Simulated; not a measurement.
# Bi: one candidate structure, part 3 of 3

Aim: relax Bi from this start, samarium (9R) type (R-3m, No. 166), and see where it ends.

DFT PBEsol, scalar-relativistic, plane waves, PAW. The steps go on from the part before.

## 4. Full relaxation

input.yaml

```yaml
crystal:
  lattice:
    - [1.7236029998, 0.9951226559, 8.722948969]
    - [-1.7236029998, 0.9951226559, 8.722948969]
    - [0.0, -1.9902453119, 8.722948969]
  atoms:
    - { symbol: Bi, position: [0.0, 0.0, 0.0] }
    - { symbol: Bi, position: [0.2208951131, 0.2208951131, 0.2208951131] }
    - { symbol: Bi, position: [0.7791048869, 0.7791048869, 0.7791048869] }
basis:
  ecutwfc: 420
kpoints:
  mp_grid: { grid: [15, 15, 15] }
hamiltonian:
  xc: pbesol
scf:
  occupations: { method: gaussian, width: 0.1 }
output:
  forces: true
  stress: true
  eigenvalues: true
relax:
  adjacent_minimum: "off"
  f_tol: 0.01
  max_steps: 80
  cell: { stress_tol: 0.05 }
```

The log of the run:

```text
Warning: RAYON_NUM_THREADS=1 ignored (pool sized by the plan → 1); use --threads N
basis.fft_grid_basis auto: the FFT boxes are laid along the combinations [[1, 0, -1], [0, 1, -1], [0, 0, 1]] of the cell's own vectors, 3.447, 3.447 and 8.947 Å long. The dense box has 24×24×60 points. Along the cell's own vectors, as sized, it would have 60×60×60, 6.25 times as many. Of the 12 symmetry operations that the crystal satisfies within crystal.symmetry.tolerance (time reversal apart; of a slab, those that keep its plane) the dense box along the cell's own vectors carries 12, and the one as laid loses 8 of those. basis.fft_grid_basis: typed keeps the cell's own vectors: state it where this run's energies or levels are differenced outside the engine with another run's, or held beside a run that keeps those vectors.
Engine: dft, x86_64-unknown-linux-gnu
Pseudopotentials: kind: paw
Pseudopotential: Bi, paw, valence charge 15, recommended cutoff 420 eV (normal), Bi.paw
Functional definition: PBEsol
  exchange = pbesol_x
  correlation = pbesol_c
Crystal: 3 atoms, lattice volume = 89.769 Å³
Basis set: ecut = 420 eV, 1733 PW (Γ), FFT grids on a1−a3, a2−a3, a3, exchange–correlation on 48×48×120 points (8 copies of the dense FFT grid, shifted against one another)
Bands: 27, of which v1, the nominal top of the filled ones, is band 23 counted from 1 (22 counted from 0)
Symmetry: 12 space group operations
Space group: R-3m (ITA 166), of the structure as read, at distance tolerance 4.5e-5 Å
k-points: 344 of 3375
Non-local potential: Bi, projectors of the file, l = 0: 2, l = 1: 2, l = 2: 2, l = 3: 2
PAW form: soft (Blöchl's): semilocal exchange-correlation on the pseudo side does not see the compensation charge
PAW frozen core: Bi, regenerated for the run's functional, and the local potential with it (the file was generated under x = pbe(κ = 0.804, μ = 0.2195149727645171), c = pbe(β = 0.06672455060314922))
PAW one-centre angular grid: Bi, 590 points (default); XC on 64 Gauss nodes
Initial density: superposition of atomic densities (neutral atoms: chi_scale 0, normalization atom), corrected by the library's trained network
Initial wavefunctions: pseudopotential atomic-orbital guess
Functional: x = pbesol(κ = 0.804, μ = 0.12345679012345678), c = pbesol(β = 0.046)
SCF iter   1: F=—  HF=-36725.703610 eV  |F-HF|=—  |Δ(HF+E_count)|=         —  Δρ=1.36e-3  dr2=1.45e-3  ethr=1.77e-3  ⟨swp⟩=5.9  Hψ=40648  notcnv=0
preconditioner: auto → Kerker (q_TF=auto, 2.432 Å⁻¹)  [metal: Δε(μ)=0.001 eV  Ē_g=19.379 eV  σ=0.100 eV  W_gap=0.01  n_scr=30 (ndim 8)  ℏωp=26.3 eV  f_vac=0.000  D(μ)=1.80/eV (n_scr^D=4)]
SCF iter   2: F=—  HF=-36725.701979 eV  |F-HF|=—  |Δ(HF+E_count)|=   1.63e-3  Δρ=8.93e-4  dr2=6.05e-4  ethr=3.23e-6  ⟨swp⟩=2.1  Hψ=19655  notcnv=0
SCF iter   3: F=—  HF=-36725.701981 eV  |F-HF|=—  |Δ(HF+E_count)|=   2.14e-6  Δρ=2.98e-4  dr2=5.66e-5  ethr=1.34e-6  ⟨swp⟩=2.0  Hψ=16765  notcnv=0
SCF iter   4: F=—  HF=-36725.701947 eV  |F-HF|=—  |Δ(HF+E_count)|=   3.39e-5  Δρ=8.04e-5  dr2=9.10e-6  ethr=1.26e-7  ⟨swp⟩=2.0  Hψ=16763  notcnv=0
SCF iter   5: F=—  HF=-36725.701947 eV  |F-HF|=—  |Δ(HF+E_count)|=   1.19e-7  Δρ=2.97e-5  dr2=1.44e-6  ethr=2.02e-8  ⟨swp⟩=1.1  Hψ=9132  notcnv=0
SCF iter   6: F=—  HF=-36725.701947 eV  |F-HF|=—  |Δ(HF+E_count)|=   1.29e-7  Δρ=1.87e-5  dr2=2.65e-7  ethr=3.19e-9  ⟨swp⟩=1.8  Hψ=9808  notcnv=0
SCF iter   7: F=-36725.701947 eV  HF=-36725.701947 eV  |F-HF|=1.32e-8  |Δ(HF+E_count)|=   1.00e-7  Δρ=4.79e-6  dr2=1.45e-8  ethr=2.22e-10  ⟨swp⟩=6.5  Hψ=39286  notcnv=0
SCF 1 converged in 7 iterations: F = -36725.701947 eV  dr2 = 1.45e-8
relax step   1: F+E_penalty+E_count = -36725.70194708 eV  Δ(F+E_penalty+E_count) = +0.000e0 eV  max|allowed force component| = 2.491e-2 eV/Å  Δτ_max = 0.0000 Å  P = +0.342 GPa  Ω = 89.769 Å³  (7 SCF iters, dr2 threshold 1.00e-7 eV, accepted)
Crystal: 3 atoms, lattice volume = 90.560 Å³
Basis set: ecut = 420 eV, 1745 PW (Γ), FFT grids on a1−a3, a2−a3, a3, exchange–correlation on 48×48×120 points (8 copies of the dense FFT grid, shifted against one another)
Initial density: handed on by an earlier stage of this run
Initial wavefunctions: those handed on with the density
iter 1 solved again at ethr=8.96e-8 eV; its pass at ethr=3.10e-3 eV (dr2=4.03e-5 eV) is discarded
SCF iter   1: F=—  HF=-36725.702428 eV  |F-HF|=—  |Δ(HF+E_count)|=         —  Δρ=1.36e-4  dr2=2.00e-5  ethr=8.96e-8  ⟨swp⟩=3.2  Hψ=55737  notcnv=0
preconditioner: auto → Kerker (q_TF=auto, 2.428 Å⁻¹)  [metal: Δε(μ)=0.006 eV  Ē_g=19.364 eV  σ=0.100 eV  W_gap=0.03  n_scr=30 (ndim 8)  ℏωp=26.2 eV  f_vac=0.000  D(μ)=1.81/eV (n_scr^D=4)]
SCF iter   2: F=—  HF=-36725.702415 eV  |F-HF|=—  |Δ(HF+E_count)|=   1.31e-5  Δρ=8.50e-5  dr2=7.92e-6  ethr=4.44e-8  ⟨swp⟩=1.0  Hψ=9291  notcnv=0
SCF iter   3: F=-36725.702414 eV  HF=-36725.702414 eV  |F-HF|=6.64e-8  |Δ(HF+E_count)|=   5.28e-7  Δρ=1.44e-5  dr2=2.80e-7  ethr=6.67e-10  ⟨swp⟩=4.9  Hψ=43132  notcnv=0
SCF 2 converged in 3 iterations: F = -36725.702414 eV  dr2 = 2.80e-7
relax step   2: F+E_penalty+E_count = -36725.70241412 eV  Δ(F+E_penalty+E_count) = -4.670e-4 eV  max|allowed force component| = 9.136e-3 eV/Å  Δτ_max = 0.0061 Å  P = -0.214 GPa  Ω = 90.560 Å³  energy of the carried Pulay correction = -1.502e-4 eV  (3 SCF iters, dr2 threshold 3.00e-7 eV, accepted)
Crystal: 3 atoms, lattice volume = 90.270 Å³
Basis set: ecut = 420 eV, 1739 PW (Γ), FFT grids on a1−a3, a2−a3, a3, exchange–correlation on 48×48×120 points (8 copies of the dense FFT grid, shifted against one another)
iter 1 solved again at ethr=2.46e-8 eV; its pass at ethr=3.10e-3 eV (dr2=1.11e-5 eV) is discarded
SCF iter   1: F=—  HF=-36725.702709 eV  |F-HF|=—  |Δ(HF+E_count)|=         —  Δρ=3.32e-5  dr2=8.89e-7  ethr=2.46e-8  ⟨swp⟩=3.0  Hψ=47897  notcnv=0
preconditioner: auto → Kerker (q_TF=auto, 2.429 Å⁻¹)  [metal: Δε(μ)=0.007 eV  Ē_g=19.376 eV  σ=0.100 eV  W_gap=0.04  n_scr=30 (ndim 8)  ℏωp=26.2 eV  f_vac=0.000  D(μ)=1.81/eV (n_scr^D=4)]
SCF iter   2: F=—  HF=-36725.702698 eV  |F-HF|=—  |Δ(HF+E_count)|=   1.07e-5  Δρ=2.07e-5  dr2=3.54e-7  ethr=1.97e-9  ⟨swp⟩=1.0  Hψ=9294  notcnv=0
SCF iter   3: F=-36725.702698 eV  HF=-36725.702698 eV  |F-HF|=1.38e-10  |Δ(HF+E_count)|=   8.56e-8  Δρ=2.54e-6  dr2=5.96e-9  ethr=3.40e-10  ⟨swp⟩=6.7  Hψ=41256  notcnv=0
SCF 3 converged in 3 iterations: F = -36725.702698 eV  dr2 = 5.96e-9
relax step   3: F+E_penalty+E_count = -36725.70269827 eV  Δ(F+E_penalty+E_count) = -2.842e-4 eV  max|allowed force component| = 4.915e-5 eV/Å  Δτ_max = 0.0015 Å  P = -0.021 GPa  Ω = 90.270 Å³  energy of the carried Pulay correction = -9.520e-5 eV  (3 SCF iters, dr2 threshold 1.53e-7 eV, accepted)
Crystal: 3 atoms, lattice volume = 90.234 Å³
iter 1 solved again at ethr=2.46e-9 eV; its pass at ethr=3.10e-3 eV (dr2=1.11e-6 eV) is discarded
SCF iter   1: F=—  HF=-36725.702730 eV  |F-HF|=—  |Δ(HF+E_count)|=         —  Δρ=8.73e-6  dr2=7.28e-8  ethr=2.46e-9  ⟨swp⟩=3.0  Hψ=54055  notcnv=0
preconditioner: auto → Kerker (q_TF=auto, 2.430 Å⁻¹)  [metal: Δε(μ)=0.008 eV  Ē_g=19.377 eV  σ=0.100 eV  W_gap=0.04  n_scr=30 (ndim 8)  ℏωp=26.2 eV  f_vac=0.000  D(μ)=1.81/eV (n_scr^D=4)]
SCF iter   2: F=—  HF=-36725.702719 eV  |F-HF|=—  |Δ(HF+E_count)|=   1.05e-5  Δρ=5.70e-6  dr2=3.29e-8  ethr=1.62e-10  ⟨swp⟩=1.2  Hψ=9674  notcnv=0
SCF iter   3: F=-36725.702719 eV  HF=-36725.702719 eV  |F-HF|=2.18e-11  |Δ(HF+E_count)|=   4.25e-9  Δρ=7.18e-7  dr2=3.95e-10  ethr=2.24e-11  ⟨swp⟩=3.0  Hψ=37776  notcnv=0
SCF 4 converged in 3 iterations: F = -36725.702719 eV  dr2 = 3.95e-10
relax step   4: F+E_penalty+E_count = -36725.70271919 eV  Δ(F+E_penalty+E_count) = -2.092e-5 eV  max|allowed force component| = 2.101e-4 eV/Å  Δτ_max = 0.0000 Å  P = +0.000 GPa  Ω = 90.234 Å³  energy of the carried Pulay correction = -8.849e-5 eV  (3 SCF iters, dr2 threshold 1.01e-8 eV, accepted)
Initial wavefunctions: pseudopotential atomic-orbital guess (no wavefunctions were taken with the density)
iter 1 solved again at ethr=5.67e-8 eV; its pass at ethr=3.10e-3 eV (dr2=2.55e-5 eV) is discarded
SCF iter   1: F=—  HF=-36725.702811 eV  |F-HF|=—  |Δ(HF+E_count)|=         —  Δρ=6.25e-5  dr2=8.04e-8  ethr=5.67e-8  ⟨swp⟩=3.7  Hψ=70165  notcnv=0
SCF iter   2: F=—  HF=-36725.702805 eV  |F-HF|=—  |Δ(HF+E_count)|=   6.10e-6  Δρ=3.17e-5  dr2=2.09e-8  ethr=1.79e-10  ⟨swp⟩=2.6  Hψ=15843  notcnv=0
SCF iter   3: F=—  HF=-36725.702806 eV  |F-HF|=—  |Δ(HF+E_count)|=   5.47e-7  Δρ=3.48e-7  dr2=4.36e-11  ethr=4.63e-11  ⟨swp⟩=1.0  Hψ=9288  notcnv=0
SCF iter   4: F=-36725.702806 eV  HF=-36725.702806 eV  |F-HF|=7.28e-12  |Δ(HF+E_count)|=  1.09e-10  Δρ=7.34e-8  dr2=4.77e-12  ethr=1.00e-12  ⟨swp⟩=8.0  Hψ=52240  notcnv=0
SCF 5 converged in 4 iterations: F = -36725.702806 eV  dr2 = 4.77e-12
relax step   5: F+E_penalty+E_count = -36725.70280567 eV  Δ(F+E_penalty+E_count) = -8.648e-5 eV  max|allowed force component| = 2.086e-4 eV/Å  Δτ_max = 0.0000 Å  P = -0.000 GPa  Ω = 90.234 Å³  stress off target by 2.18e-2 GPa  SCF on the basis re-selected at this cell (its energy is not comparable with the rows above)  (4 SCF iters)
basis re-selected at this cell: Δ(F+E_penalty+E_count) = -8.648e-5 eV, ΔP = -0.001 GPa vs the last step (what re-selecting the basis moved, of the pressure what is left beyond the Pulay correction that the steps carried, after the strain that the cell walked since its last selection, with what the two solves' SCF thresholds leave and, on support functions, any second-order correction that the steps lacked; it is no measure of the basis error at this ecutwfc). This SCF's stress stands 2.18e-2 GPa from its target on what of the cell is left free (relax.cell.stress_tol is 5.00e-2 GPa) and its largest allowed force component is 2.09e-4 eV/Å (relax.f_tol is 1.00e-2 eV/Å): within both
SCF converged after 4 iterations
Free energy (F): -36725.702806 eV
Harris-Foulkes:  -36725.702806 eV  (|F-HF|=7.28e-12)
Internal energy: -36725.693750 eV  (E = F + TS)
E sigma→0 (E₀):  -36725.698278 eV
Entropy (-TS):   -0.009055 eV (-3.018 meV/atom)
Fermi energy:    12.228371 eV
--- Per-component energies (eV) ---
  E_band       = -228.250814
  E_kinetic    = 908.118320
  E_local      = -4129.347186  (includes V_loc(G=0)·N_el)
  E_nonlocal   = 1686.040759
  E_hartree    = 1301.058780
  E_xc         = -451.963100
  E_vxc        = -433.843487  (∫ρ·V_xc dr)
  E_paw        = -31528.112538  (= ΣΔE_a)
  E_vpaw       = -861.335391  (= ΣTr[D̂ρ^β])
  E_aug_tail   = -0.001386  (compensation charges beyond the density's cutoff)
  E_ewald      = -4511.756656
  E_core_change = 0.269257  (= ΣΔE_core)
  E_smearing   = -0.009055  (= −TS)
  E_closure    = 0.000000  (closes the sum)
  Σ components = -36725.702806   (vs F -36725.702806, Δ=0.00e0)
--- Forces (eV/Å), atoms counted from 1 ---
  atom   1  Bi     0.00000000     0.00000000    -0.00000000
  atom   2  Bi     0.00000000    -0.00000000     0.00020860
  atom   3  Bi    -0.00000000     0.00000000    -0.00020860
  max |Σ_I F_I| component: 1.04e-30 eV/Å
--- Stress (GPa, compression-positive) ---
        0.010259      -0.000000      -0.000000
       -0.000000       0.010259       0.000000
       -0.000000       0.000000      -0.021763
  P = ⅓ Tr σ = -0.0004 GPa (-0.004 kbar)
--- Band table (eV; the first three rows and the last of 344) ---
  k-point 0: bands = ["-10.8429", "-10.8378", "-10.8296", "-10.8296", "-10.8294", "-10.8294", "-10.7982", "-10.7982", "-10.7930", "-10.7545", "-10.7545", "-10.7005", "-10.7005", "-10.6721", "-10.6721", "-1.6347", "0.0782", "0.1920", "8.7653", "8.8733", "16.2986", "16.2986", "16.4252", "16.4252", "17.0397", "17.5566", "17.5566"]
  k-point 1: bands = ["-10.8427", "-10.8380", "-10.8304", "-10.8250", "-10.8231", "-10.8227", "-10.7990", "-10.7929", "-10.7887", "-10.7565", "-10.7549", "-10.7035", "-10.7004", "-10.6747", "-10.6723", "-1.5606", "0.1139", "0.2897", "8.7155", "9.0539", "15.3693", "15.7189", "15.9937", "16.2409", "16.8356", "17.0368", "17.5767"]
  k-point 2: bands = ["-10.8519", "-10.8355", "-10.8291", "-10.8107", "-10.8057", "-10.8036", "-10.8018", "-10.7812", "-10.7791", "-10.7603", "-10.7517", "-10.7092", "-10.6999", "-10.6819", "-10.6729", "-1.3396", "0.2570", "0.5416", "8.7564", "9.3795", "13.6948", "14.2720", "15.3945", "15.4211", "15.7343", "16.8560", "17.4409"]
  k-point 343: bands = ["-10.8419", "-10.8386", "-10.8330", "-10.8270", "-10.8242", "-10.8205", "-10.7957", "-10.7899", "-10.7881", "-10.7522", "-10.7506", "-10.7165", "-10.7145", "-10.6681", "-10.6640", "-1.1662", "-1.0089", "1.2601", "6.7635", "13.0736", "13.3334", "15.1497", "15.7362", "16.3363", "16.5954", "16.8226", "17.2226"]
--- Relaxed structure (4 steps of the walk, 4 accepted, 1 SCFs on fresh bases) ---
  F+E_penalty+E_count = -36725.70280567 eV   max|allowed force component| = 2.086e-4 eV/Å   (the final SCF, on the basis selected at the relaxed cell)
  cell:  # Å, volume = 90.2343 Å³
    - [1.729030130248323, 0.9982560111191946, 8.713164087840578]
    - [-1.729030130248323, 0.9982560111191946, 8.713164087840578]
    - [6.543350265920634e-19, -1.9965120222883346, 8.713164087834857]
  atoms:
    - { symbol: Bi, position: [5.524136779134992e-21, 5.524136779135169e-21, 5.524136778931011e-21] }
    - { symbol: Bi, position: [0.2210692052321517, 0.2210692052321517, 0.22106920523215173] }
    - { symbol: Bi, position: [0.7789307947678482, 0.7789307947678482, 0.7789307947678483] }
```

It took 2 min on 1 thread of an x86-64 CPU, shared host; peak memory 0.96 GiB.

Step by step:

```
step  energy from step 1 (eV/cell)  largest force component (eV/Å)  pressure (GPa)  volume (Å³)
   1                        0.0000                          0.0249            0.34        89.77
   2                       -0.0005                          0.0091           -0.21        90.56
   3                       -0.0008                          0.0000           -0.02        90.27
   4                       -0.0008                          0.0002            0.00        90.23
   5                       -0.0009                          0.0002            0.00        90.23
```

Step 1 is the start. Step 5 repeats the geometry before it on a plane-wave basis chosen anew for that cell, so its energy need not be comparable with the rows above.

Lengths and angles in the start's conventional setting:

|  | before | after | change |
| --- | --- | --- | --- |
| a (Å) | 3.447 | 3.458 | +0.3 % |
| b (Å) | 3.447 | 3.458 | +0.3 % |
| c (Å) | 26.169 | 26.139 | -0.1 % |
| volume (Å³/atom) | 29.92 | 30.08 | +0.5 % |
| shortest distance (Å) | 3.447 | 3.458 | +0.3 % |
| space group (0.01 Å) | R-3m | R-3m | same |

The run keeps the 12 symmetry operations of the start, so it could not have lowered the symmetry.

## 5. Results

This closing draws on all 3 parts. Changes of volume or cell count from the first structure of part 1.

```
           quantity                                                                        value
cell (conventional)  a = 3.458 Å, b = 3.458 Å, c = 26.139 Å, α = 90.00°, β = 90.00°, γ = 120.00°
        space group                                                               R-3m (No. 166)
             volume                                                                30.08 Å³/atom
    gap on the mesh                                                                 none (metal)
```

**Reading.** The space group stayed R-3m, and from the first guess the volume went from 39.88 to 30.08 Å³/atom. The runs treat Bi without spin-orbit coupling.
